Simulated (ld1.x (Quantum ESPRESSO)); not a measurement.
**Pseudopotential generation for Lu: PAW, PBE**

Task: generate the file, and judge it by its errors in other configurations, its logarithmic derivatives, its ghosts and its cutoff.

Method: ld1.x (Quantum ESPRESSO) 7.5, PBE, scalar-relativistic.

## Step 1: Settings

Typed settings, in words:

```
element                 : lutetium (Lu, Z = 71)
type                    : PAW
frozen core             : [Xe]
valence charge          : 17
reference configuration : 4f14 5d1 6s2 6p0
partial waves           : 6s (bound): rcut 2.60, rcutus 3.35 bohr; 6s channel at 0.45 Ry: rcut 2.60, rcutus 3.35 bohr; 6p (bound, empty): rcut 4.20, rcutus 4.40 bohr; 6p channel at 0.7 Ry: rcut 4.20, rcutus 4.40 bohr; 5d (bound): rcut 2.60, rcutus 2.80 bohr; 5d channel at 4.75 Ry: rcut 2.60, rcutus 2.80 bohr; 4f (bound): rcut 0.80, rcutus 1.00 bohr; 4f channel at -0.4 Ry: rcut 0.80, rcutus 1.00 bohr
local potential         : all-electron potential smoothed inside 1.55 bohr (lloc = -1)
core correction         : Bessel-smoothed model core, default radius (core density twice the valence density)
augmentation charge     : BESSEL, radius 0.85 bohr
```

## Step 2: Generating the potential

The input, Lu.in:

```
 &input
   title='Lu', zed=71., rel=1, dft='PBE', iswitch=3,
   config='[Xe] 4f14 5d1 6s2 6p0',
   nld=4, rlderiv=4.75, eminld=-3.0, emaxld=5.0, deld=0.02
 /
 &inputp
   pseudotype=3, lpaw=.true., tm=.true., lloc=-1, rcloc=1.55,
   nlcc=.true., new_core_ps=.true.,
   which_augfun='BESSEL', rmatch_augfun=0.85,
   file_pseudopw='Lu.UPF', file_wfcaegen='ae.wfc', file_wfcncgen='nc.wfc', file_beta='beta', file_chi='chi', file_wfcusgen='us.wfc'
 /
8
6S  1  0   2.00   0.00  2.60  3.35  0.0
6S  1  0   0.00   0.45  2.60  3.35  0.0
6P  2  1   0.00   0.00  4.20  4.40  0.0
6P  2  1   0.00   0.70  4.20  4.40  0.0
5D  3  2   1.00   0.00  2.60  2.80  0.0
5D  3  2   0.00   4.75  2.60  2.80  0.0
4F  4  3  14.00   0.00  0.80  1.00  0.0
4F  4  3   0.00  -0.40  0.80  1.00  0.0
 &test
   configts(1)='4f14 5d1 6s2 6p0'
 /
```

Started as:

```
$ ld1.x < Lu.in > Lu.out
```

What the program wrote to Lu.out (without the banner and most projector matrices):

```text
     Program LD1 v.7.5
     --------------------------- All-electron run ----------------------------

     Lu
     scalar relativistic calculation

     atomic number is 71.00
     dft =PBE   lsd =0 sic =0 latt =0  beta=0.20 tr2=1.0E-14
     Exchange-correlation= PBE
                           (   1   4   3   4   0   0   0)
     mesh =1271 r(mesh) = 100.71756 a.u. xmin = -7.00 dx = 0.01250
     1 Ry =  13.60569312 eV, c = 137.03599908

     n l     nl                  e(Ry)          e(Ha)          e(eV)
     1 0     1S 1( 2.00)     -4648.5360     -2324.2680    -63246.5547
     2 0     2S 1( 2.00)      -791.2845      -395.6422    -10765.9736
     2 1     2P 1( 6.00)      -696.0548      -348.0274     -9470.3078
     3 0     3S 1( 2.00)      -179.3236       -89.6618     -2439.8215
     3 1     3P 1( 6.00)      -150.7516       -75.3758     -2051.0794
     4 0     4S 1( 2.00)       -35.6988       -17.8494      -485.7065
     4 1     4P 1( 6.00)       -26.3256       -13.1628      -358.1779
     3 2     3D 1(10.00)      -116.4756       -58.2378     -1584.7315
     5 0     5S 1( 2.00)        -4.4877        -2.2439       -61.0585
     5 1     5P 1( 6.00)        -2.3270        -1.1635       -31.6611
     4 2     4D 1(10.00)       -14.1055        -7.0527      -191.9148
     4 3     4F 1(14.00)        -0.7073        -0.3537        -9.6238
     5 2     5D 1( 1.00)        -0.1286        -0.0643        -1.7493
     6 0     6S 1( 2.00)        -0.3424        -0.1712        -4.6591
     6 1     6P 1( 0.00)        -0.0988        -0.0494        -1.3448

     final scf error:  8.3E-15 reached in  37 iterations

     Etot =  -29126.697660 Ry,  -14563.348830 Ha, -396288.910042 eV

     Ekin =   31830.985536 Ry,   15915.492768 Ha,  433082.621009 eV
     Encl =  -71781.075823 Ry,  -35890.537911 Ha, -976631.289685 eV
     Eh   =   11423.681959 Ry,    5711.840979 Ha,  155427.111063 eV
     Exc  =    -600.289331 Ry,    -300.144666 Ha,   -8167.352428 eV

     normalization and overlap integrals

     s(1S/1S) =  1.000000  <r> =   0.0193  <r2> =    0.0005  r(max) =   0.0121
     s(2S/2S) =  1.000000  <r> =   0.0818  <r2> =    0.0079  r(max) =   0.0689
     s(2P/2P) =  1.000000  <r> =   0.0729  <r2> =    0.0065  r(max) =   0.0564
     s(3S/3S) =  1.000000  <r> =   0.2126  <r2> =    0.0517  r(max) =   0.1969
     s(3P/3P) =  1.000000  <r> =   0.2123  <r2> =    0.0523  r(max) =   0.1920
     s(4S/4S) =  1.000000  <r> =   0.4779  <r2> =    0.2579  r(max) =   0.4437
     s(4P/4P) =  1.000000  <r> =   0.5078  <r2> =    0.2935  r(max) =   0.4664
     s(3D/3D) =  1.000000  <r> =   0.1925  <r2> =    0.0434  r(max) =   0.1572
     s(5S/5S) =  1.000000  <r> =   1.1711  <r2> =    1.5453  r(max) =   1.0380
     s(5P/5P) =  1.000000  <r> =   1.3946  <r2> =    2.2180  r(max) =   1.1910
     s(4D/4D) =  1.000000  <r> =   0.5475  <r2> =    0.3481  r(max) =   0.4782
     s(4F/4F) =  1.000000  <r> =   0.7246  <r2> =    0.7011  r(max) =   0.4664
     s(5D/5D) =  1.000000  <r> =   2.9304  <r2> =   11.0633  r(max) =   1.8447
     s(6S/6S) =  1.000000  <r> =   3.6444  <r2> =   15.1664  r(max) =   3.0797
     s(6P/6P) =  1.000000  <r> =   5.3952  <r2> =   33.9240  r(max) =   4.2623

     ------------------------ End of All-electron run ------------------------

     --------------------- Generating PAW atomic setup --------------------

      Generating local potential from pseudized AE potential:
      Matching radius rcloc =   1.5500

      Local pseudo, rcloc= 1.549 Estimated cut-off energy=    10.43 Ry

      Computing core charge for nlcc:

       r > 0.57 : true rho core
      Core charge pseudized with two Bessel functions
      Integrated core pseudo-charge :  34.81
      Wfc-us  6S rcutus= 3.361  Estimated cut-off energy=     4.06 Ry
      Wfc-us  6S rcutus= 3.361  Estimated cut-off energy=     5.85 Ry
      Wfc-us  6P rcutus= 4.425  Estimated cut-off energy=     3.84 Ry
      Wfc-us  6P rcutus= 4.425  Estimated cut-off energy=     6.46 Ry
      Wfc-us  5D rcutus= 2.822  Estimated cut-off energy=    14.28 Ry
      Wfc-us  5D rcutus= 2.822  Estimated cut-off energy=    17.33 Ry
      Wfc-us  4F rcutus= 1.012  Estimated cut-off energy=   154.52 Ry
      Wfc-us  4F rcutus= 1.012  Estimated cut-off energy=   157.09 Ry

     Required augmentation: BESSEL   radius:    0.850000
     Suggested rho cutoff for augmentation: 208.76 Ry

     Estimated PAW energy = -832.451179 Ryd

     The PAW screened D coefficients
     1.21360     1.21106     0.00000     0.00000     0.00000     0.00000
     0.00000     0.00000
     1.21106     1.22016     0.00000     0.00000     0.00000     0.00000
     0.00000     0.00000
     0.00000     0.00000     0.20633     0.28265     0.00000     0.00000
     0.00000     0.00000
     0.00000     0.00000     0.28265     0.41264     0.00000     0.00000
     0.00000     0.00000
     0.00000     0.00000     0.00000     0.00000    -0.00783     0.09038
     0.00000     0.00000
     0.00000     0.00000     0.00000     0.00000     0.09038     0.65775
     0.00000     0.00000
     0.00000     0.00000     0.00000     0.00000     0.00000     0.00000
    -7.18961    -3.92849
     0.00000     0.00000     0.00000     0.00000     0.00000     0.00000
    -3.92849    -2.14628

     The PAW descreened D coefficients (US)
    -5.54032    -5.30994     0.00000     0.00000     0.00000     0.00000
     0.00000     0.00000
    -5.30994    -5.11881     0.00000     0.00000     0.00000     0.00000
     0.00000     0.00000
     0.00000     0.00000    -3.01390    -3.72838     0.00000     0.00000
     0.00000     0.00000
     0.00000     0.00000    -3.72838    -4.82301     0.00000     0.00000
     0.00000     0.00000
     0.00000     0.00000     0.00000     0.00000     4.31547     5.77782
     0.00000     0.00000
     0.00000     0.00000     0.00000     0.00000     5.77782     2.77274
     0.00000     0.00000
     0.00000     0.00000     0.00000     0.00000     0.00000     0.00000
     0.91557     0.64885
     0.00000     0.00000     0.00000     0.00000     0.00000     0.00000
     0.64885     0.43739

     ------------------- End of pseudopotential generation -------------------

     [... the all-electron block is printed once more ...]


     Computing logarithmic derivative in   4.74025
     Computing logarithmic derivative in   4.74025
     Computing the partial wave expansion
     R is outside the sphere for l=    0 j= 0.00
     R is outside the sphere for l=    0 j= 0.00
     R is outside the sphere for l=    1 j= 0.00
     R is outside the sphere for l=    1 j= 0.00
     R is outside the sphere for l=    2 j= 0.00
     R is outside the sphere for l=    2 j= 0.00
     R is outside the sphere for l=    3 j= 0.00
     R is outside the sphere for l=    3 j= 0.00

     ---------------------- Testing the pseudopotential ----------------------

     Lu
     scalar relativistic calculation

     atomic number is 71.00   valence charge is 17.00
     dft = SLA  PW   PBX  PBC   lsd =0 sic =0 latt =0  beta=0.20 tr2=1.0E-14
     mesh =1271 r(mesh) = 100.71756 xmin = -7.00 dx = 0.01250

     n l     nl             e AE (Ry)        e PS (Ry)    De AE-PS (Ry)
     4 3     4F   1(14.00)       -0.70733       -0.70737        0.00004
     3 2     5D   1( 1.00)       -0.12857       -0.12858        0.00001
     1 0     6S   1( 2.00)       -0.34244       -0.34244        0.00000
     2 1     6P   1( 0.00)       -0.09884       -0.09884       -0.00000

     eps = 5.9E-15  iter =  6

     Etot =  -29126.697660 Ry,  -14563.348830 Ha, -396288.910042 eV
     Etotps =  -832.451255 Ry,    -416.225628 Ha,  -11326.076316 eV

     Ekin =     817.410068 Ry,     408.705034 Ha,   11121.430543 eV
     Encl =   -1337.040537 Ry,    -668.520268 Ha,  -18191.363236 eV
     Ehrt =     287.468437 Ry,     143.734219 Ha,    3911.207342 eV
     Ecxc =    -600.289224 Ry,    -300.144612 Ha,   -8167.350965 eV
     (Ecc =    -129.460324 Ry,     -64.730162 Ha,   -1761.397439 eV)

     ---------------------- End of pseudopotential test ----------------------
```

Run time: 2.6 s. Hardware: 1 thread of Neoverse-V2, shared host. This counts the later configuration tests of the new file too.

All-electron and pseudo partial waves u(r) = r·R(r), from the program's wave files:

```
r (bohr)   4f AE   4f PS
   0.220  0.6724  0.0420
   0.440  1.1880  0.4033
   0.660  1.0645  0.8496
   0.880  0.8234  0.8209
   1.100  0.6162  0.6162
   1.320  0.4592  0.4592
   1.540  0.3437  0.3437
   1.760  0.2592  0.2592
   1.980  0.1972  0.1972
   2.200  0.1513  0.1513
   2.420  0.1172  0.1172
   2.640  0.0915  0.0915
   2.860  0.0720  0.0720
   3.080  0.0570  0.0570
   3.300  0.0454  0.0454
   3.520  0.0364  0.0364
   3.740  0.0292  0.0292
   3.960  0.0235  0.0235
   4.180  0.0190  0.0190
   4.400  0.0154  0.0154
   4.620  0.0124  0.0124
   4.840  0.0101  0.0101
   5.060  0.0082  0.0082
   5.280  0.0067  0.0067
   5.500  0.0054  0.0054
   5.720  0.0044  0.0044
```

[end of part 1 of 2]
